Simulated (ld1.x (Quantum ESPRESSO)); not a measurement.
# A PAW potential for protactinium, from input to tests

Do these settings give a usable potential? It is generated, then checked for transferability, scattering, ghosts and hardness.

The numbers are computed with ld1.x (Quantum ESPRESSO) 7.5 (LDA (PZ), scalar-relativistic, spin-unpolarised reference atom).

1 further run of the same task is left out (it didn't finish).

## (1) Settings

The settings as typed:

```json
{"element": "protactinium (Pa, Z = 91)", "type": "PAW", "frozen core": "[Xe] 4f14 5d10", "valence charge": "13", "reference configuration": "5f2 6s2 6p6 6d1 7s1 7p1", "partial waves": "6s (bound): rcut 2.60, rcutus 3.00 bohr; 7s (bound): rcut 2.60, rcutus 3.00 bohr; 6p (bound): rcut 3.10, rcutus 3.45 bohr; 7p (bound): rcut 3.10, rcutus 3.45 bohr; 6d (bound): rcut 2.75, rcutus 2.90 bohr; 6d channel at 0.75 Ry: rcut 2.75, rcutus 2.90 bohr; 5f (bound): rcut 1.05, rcutus 1.35 bohr; 5f channel at 0.9 Ry: rcut 1.05, rcutus 1.35 bohr", "local potential": "all-electron potential smoothed inside 1.10 bohr (lloc = -2)", "core correction": "not asked for", "augmentation charge": "BESSEL, radius 0.75 bohr"}
```

An earlier all-electron run gives the scale for the radii.

All-electron outer shells of the reference configuration (LDA (PZ), scalar-relativistic, ld1.x):

| shell | level (eV) | outermost node (bohr) | outermost maximum (bohr) |
| --- | --- | --- | --- |
| 5p | -198.22 | 0.41 | 0.71 |
| 5d | -94.48 | 0.43 | 0.82 |
| 6s | -47.26 | 0.80 | 1.39 |
| 6p | -23.86 | 0.91 | 1.65 |
| 7s | -5.17 | 1.79 | 3.45 |
| 5f | -3.81 | 0.45 | 1.11 |
| 6d | -3.56 | 1.10 | 2.43 |
| 7p | -1.88 | 2.25 | 4.90 |

## (2) Generation

File Pa.in:

```
 &input
   title='Pa', zed=91., rel=1, dft='PZ', iswitch=3,
   config='[Rn] 5f2 6d1 7s1 7p1',
   nld=4, rlderiv=3.75, eminld=-5.0, emaxld=5.0, deld=0.02
 /
 &inputp
   pseudotype=3, lpaw=.true., tm=.true., lloc=-2, rcloc=1.10,
   nlcc=.false.,
   which_augfun='BESSEL', rmatch_augfun=0.75,
   file_pseudopw='Pa.UPF', file_wfcaegen='ae.wfc', file_wfcncgen='nc.wfc', file_beta='beta', file_chi='chi', file_wfcusgen='us.wfc'
 /
8
6S  1  0   2.00   0.00  2.60  3.00  0.0
7S  2  0   1.00   0.00  2.60  3.00  0.0
6P  2  1   6.00   0.00  3.10  3.45  0.0
7P  3  1   1.00   0.00  3.10  3.45  0.0
6D  3  2   1.00   0.00  2.75  2.90  0.0
6D  3  2   0.00   0.75  2.75  2.90  0.0
5F  4  3   2.00   0.00  1.05  1.35  0.0
5F  4  3   0.00   0.90  1.05  1.35  0.0
 &test
   configts(1)='5f2 6s2 6p6 6d1 7s1 7p1'
 /
```

Launch:

```console
$ ld1.x < Pa.in > Pa.out
```

What the program wrote to Pa.out (without the banner and most projector matrices):

```text
     Program LD1 v.7.5
     --------------------------- All-electron run ----------------------------

     Pa
     scalar relativistic calculation

     atomic number is 91.00
     dft =PZ   lsd =0 sic =0 latt =0  beta=0.20 tr2=1.0E-14
     Exchange-correlation= PZ
                           (   1   1   0   0   0   0   0)
     mesh =1291 r(mesh) = 100.90107 a.u. xmin = -7.00 dx = 0.01250
     1 Ry =  13.60569312 eV, c = 137.03599908

     n l     nl                  e(Ry)          e(Ha)          e(eV)
     1 0     1S 1( 2.00)     -8303.2700     -4151.6350   -112971.7431
     2 0     2S 1( 2.00)     -1546.1599      -773.0799    -21036.5770
     2 1     2P 1( 6.00)     -1289.0214      -644.5107    -17538.0292
     3 0     3S 1( 2.00)      -388.9034      -194.4517     -5291.3007
     3 1     3P 1( 6.00)      -317.3672      -158.6836     -4318.0005
     4 0     4S 1( 2.00)       -98.3566       -49.1783     -1338.2099
     4 1     4P 1( 6.00)       -74.9866       -37.4933     -1020.2453
     3 2     3D 1(10.00)      -254.3633      -127.1817     -3460.7896
     5 0     5S 1( 2.00)       -21.7617       -10.8808      -296.0824
     5 1     5P 1( 6.00)       -14.5687        -7.2843      -198.2169
     4 2     4D 1(10.00)       -51.1637       -25.5819      -696.1182
     6 0     6S 1( 2.00)        -3.4735        -1.7368       -47.2596
     5 2     5D 1(10.00)        -6.9443        -3.4722       -94.4826
     4 3     4F 1(14.00)       -25.7630       -12.8815      -350.5240
     6 1     6P 1( 6.00)        -1.7539        -0.8769       -23.8625
     5 3     5F 1( 2.00)        -0.2802        -0.1401        -3.8127
     6 2     6D 1( 1.00)        -0.2613        -0.1306        -3.5548
     7 0     7S 1( 1.00)        -0.3800        -0.1900        -5.1703
     7 1     7P 1( 1.00)        -0.1380        -0.0690        -1.8776

     final scf error:  1.2E-15 reached in  39 iterations

     Etot =  -54384.302684 Ry,  -27192.151342 Ha, -739936.133030 eV

     Ekin =   63734.120034 Ry,   31867.060017 Ha,  867146.878644 eV
     Encl = -137502.412586 Ry,  -68751.206293 Ha,-1870815.629313 eV
     Eh   =   20282.187936 Ry,   10141.093968 Ha,  275953.224925 eV
     Exc  =    -898.198069 Ry,    -449.099034 Ha,  -12220.607286 eV

     normalization and overlap integrals

     s(1S/1S) =  1.000000  <r> =   0.0139  <r2> =    0.0003  r(max) =   0.0082
     s(2S/2S) =  1.000000  <r> =   0.0582  <r2> =    0.0040  r(max) =   0.0492
     s(2P/2P) =  1.000000  <r> =   0.0541  <r2> =    0.0036  r(max) =   0.0419
     s(3S/3S) =  1.000000  <r> =   0.1503  <r2> =    0.0259  r(max) =   0.1390
     s(3P/3P) =  1.000000  <r> =   0.1543  <r2> =    0.0276  r(max) =   0.1407
     s(4S/4S) =  1.000000  <r> =   0.3260  <r2> =    0.1199  r(max) =   0.3093
     s(4P/4P) =  1.000000  <r> =   0.3509  <r2> =    0.1398  r(max) =   0.3293
     s(3D/3D) =  1.000000  <r> =   0.1403  <r2> =    0.0230  r(max) =   0.1152
     s(5S/5S) =  1.000000  <r> =   0.6814  <r2> =    0.5189  r(max) =   0.6467
     s(5P/5P) =  1.000000  <r> =   0.7679  <r2> =    0.6618  r(max) =   0.7147
     s(4D/4D) =  1.000000  <r> =   0.3644  <r2> =    0.1528  r(max) =   0.3334
     s(6S/6S) =  1.000000  <r> =   1.5064  <r2> =    2.5348  r(max) =   1.3863
     s(5D/5D) =  1.000000  <r> =   0.9070  <r2> =    0.9346  r(max) =   0.8201
     s(4F/4F) =  1.000000  <r> =   0.3623  <r2> =    0.1539  r(max) =   0.2906
     s(6P/6P) =  1.000000  <r> =   1.8601  <r2> =    3.8946  r(max) =   1.6514
     s(5F/5F) =  1.000000  <r> =   1.5918  <r2> =    3.2324  r(max) =   1.1070
     s(6D/6D) =  1.000000  <r> =   3.1840  <r2> =   12.0076  r(max) =   2.4330
     s(7S/7S) =  1.000000  <r> =   4.0085  <r2> =   18.1256  r(max) =   3.4526
     s(7P/7P) =  1.000000  <r> =   5.8003  <r2> =   38.2561  r(max) =   4.8995

     ------------------------ End of All-electron run ------------------------

     --------------------- Generating PAW atomic setup --------------------

      Generating local potential from pseudized AE potential:
      Matching radius rcloc =   1.1000
      Enforcing V''(0)=0 (lloc=-2)

      Local pseudo, rcloc= 1.093 Estimated cut-off energy=    26.31 Ry

      Computing core charge for PAW:

       r > 1.18 : true rho core
       r < 1.18 : rho core = a sin(br)/r    a=  18.65  b=   2.28

      Integrated core pseudo-charge :  12.46
      Wfc-us  6S rcutus= 2.972  Estimated cut-off energy=     6.67 Ry
      Wfc-us  7S rcutus= 2.972  Estimated cut-off energy=    13.57 Ry
      Wfc-us  6P rcutus= 3.453  Estimated cut-off energy=     7.45 Ry
      Wfc-us  7P rcutus= 3.453  Estimated cut-off energy=    13.93 Ry
      Wfc-us  6D rcutus= 2.898  Estimated cut-off energy=    13.47 Ry
      Wfc-us  6D rcutus= 2.898  Estimated cut-off energy=    17.66 Ry
      Wfc-us  5F rcutus= 1.335  Estimated cut-off energy=    86.57 Ry
      Wfc-us  5F rcutus= 1.335  Estimated cut-off energy=    90.05 Ry

     Required augmentation: BESSEL   radius:    0.750000
     Suggested rho cutoff for augmentation: 273.84 Ry

     Estimated PAW energy = -968.329543 Ryd

     The PAW screened D coefficients
     7.09928    10.24959     0.00000     0.00000     0.00000     0.00000
     0.00000     0.00000
    10.24959    11.54004     0.00000     0.00000     0.00000     0.00000
     0.00000     0.00000
     0.00000     0.00000     0.26722     2.29288     0.00000     0.00000
     0.00000     0.00000
     0.00000     0.00000     2.29288     3.16376     0.00000     0.00000
     0.00000     0.00000
     0.00000     0.00000     0.00000     0.00000     0.48817     0.48817
     0.00000     0.00000
     0.00000     0.00000     0.00000     0.00000     0.48817     0.49948
     0.00000     0.00000
     0.00000     0.00000     0.00000     0.00000     0.00000     0.00000
    -0.44478    -0.34134
     0.00000     0.00000     0.00000     0.00000     0.00000     0.00000
    -0.34134    -0.25516

     The PAW descreened D coefficients (US)
     8.93886    -7.48032     0.00000     0.00000     0.00000     0.00000
     0.00000     0.00000
    -7.48032    -9.92930     0.00000     0.00000     0.00000     0.00000
     0.00000     0.00000
     0.00000     0.00000    15.67783    -7.97929     0.00000     0.00000
     0.00000     0.00000
     0.00000     0.00000    -7.97929   -13.04768     0.00000     0.00000
     0.00000     0.00000
     0.00000     0.00000     0.00000     0.00000    -0.69044    -0.50877
     0.00000     0.00000
     0.00000     0.00000     0.00000     0.00000    -0.50877    -0.38184
     0.00000     0.00000
     0.00000     0.00000     0.00000     0.00000     0.00000     0.00000
     2.67799     2.16260
     0.00000     0.00000     0.00000     0.00000     0.00000     0.00000
     2.16260     1.79835

     ------------------- End of pseudopotential generation -------------------

     [... the all-electron block is printed once more ...]


     Computing logarithmic derivative in   3.74496
     Computing logarithmic derivative in   3.74496
     Computing the partial wave expansion
     R is outside the sphere for l=    0 j= 0.00
     R is outside the sphere for l=    0 j= 0.00
     R is outside the sphere for l=    1 j= 0.00
     R is outside the sphere for l=    1 j= 0.00
     R is outside the sphere for l=    2 j= 0.00
     R is outside the sphere for l=    2 j= 0.00
     R is outside the sphere for l=    3 j= 0.00
     R is outside the sphere for l=    3 j= 0.00

     ---------------------- Testing the pseudopotential ----------------------

     Pa
     scalar relativistic calculation

     atomic number is 91.00   valence charge is 13.00
     dft = SLA  PZ   NOGX NOGC   lsd =0 sic =0 latt =0  beta=0.20 tr2=1.0E-14
     mesh =1291 r(mesh) = 100.90107 xmin = -7.00 dx = 0.01250

     n l     nl             e AE (Ry)        e PS (Ry)    De AE-PS (Ry)
     4 3     5F   1( 2.00)       -0.28023       -0.28017       -0.00006
     1 0     6S   1( 2.00)       -3.47352       -3.47348       -0.00004
     2 1     6P   1( 6.00)       -1.75386       -1.75381       -0.00005
     3 2     6D   1( 1.00)       -0.26127       -0.26126       -0.00002
     2 0     7S   1( 1.00)       -0.38001       -0.38001       -0.00001
     3 1     7P   1( 1.00)       -0.13800       -0.13801        0.00000

     eps = 7.2E-15  iter = 12

     Etot =  -54384.302684 Ry,  -27192.151342 Ha, -739936.133030 eV
     Etotps =  -968.329473 Ry,    -484.164736 Ha,  -13174.793651 eV

     Ekin =     178.602164 Ry,      89.301082 Ha,    2430.006236 eV
     Encl =    -319.113393 Ry,    -159.556696 Ha,   -4341.758895 eV
     Ehrt =      70.379850 Ry,      35.189925 Ha,     957.566642 eV
     Ecxc =    -898.198094 Ry,    -449.099047 Ha,  -12220.607634 eV

     ---------------------- End of pseudopotential test ----------------------
```

Run time: 3.3 s. Hardware: 1 thread, shared host. This counts the later configuration tests of the new file too.

Partial waves on a coarse radial grid (AE all-electron, PS pseudo):

```tsv
r (bohr)	5f AE	5f PS
0.173	-0.3351	0.0045
0.345	-0.2668	0.0603
0.518	0.1847	0.2315
0.690	0.5535	0.4919
0.862	0.7562	0.7256
1.035	0.8321	0.8355
1.208	0.8309	0.8330
1.380	0.7892	0.7892
1.553	0.7286	0.7286
1.725	0.6619	0.6619
1.898	0.5950	0.5950
2.070	0.5320	0.5320
2.242	0.4741	0.4741
2.415	0.4216	0.4216
2.588	0.3746	0.3746
2.760	0.3331	0.3331
2.932	0.2965	0.2965
3.105	0.2640	0.2640
3.278	0.2353	0.2353
3.450	0.2101	0.2101
3.623	0.1878	0.1878
3.795	0.1682	0.1682
3.968	0.1507	0.1507
4.140	0.1352	0.1352
4.312	0.1215	0.1215
4.485	0.1092	0.1092
```

[end of part 1 of 2]
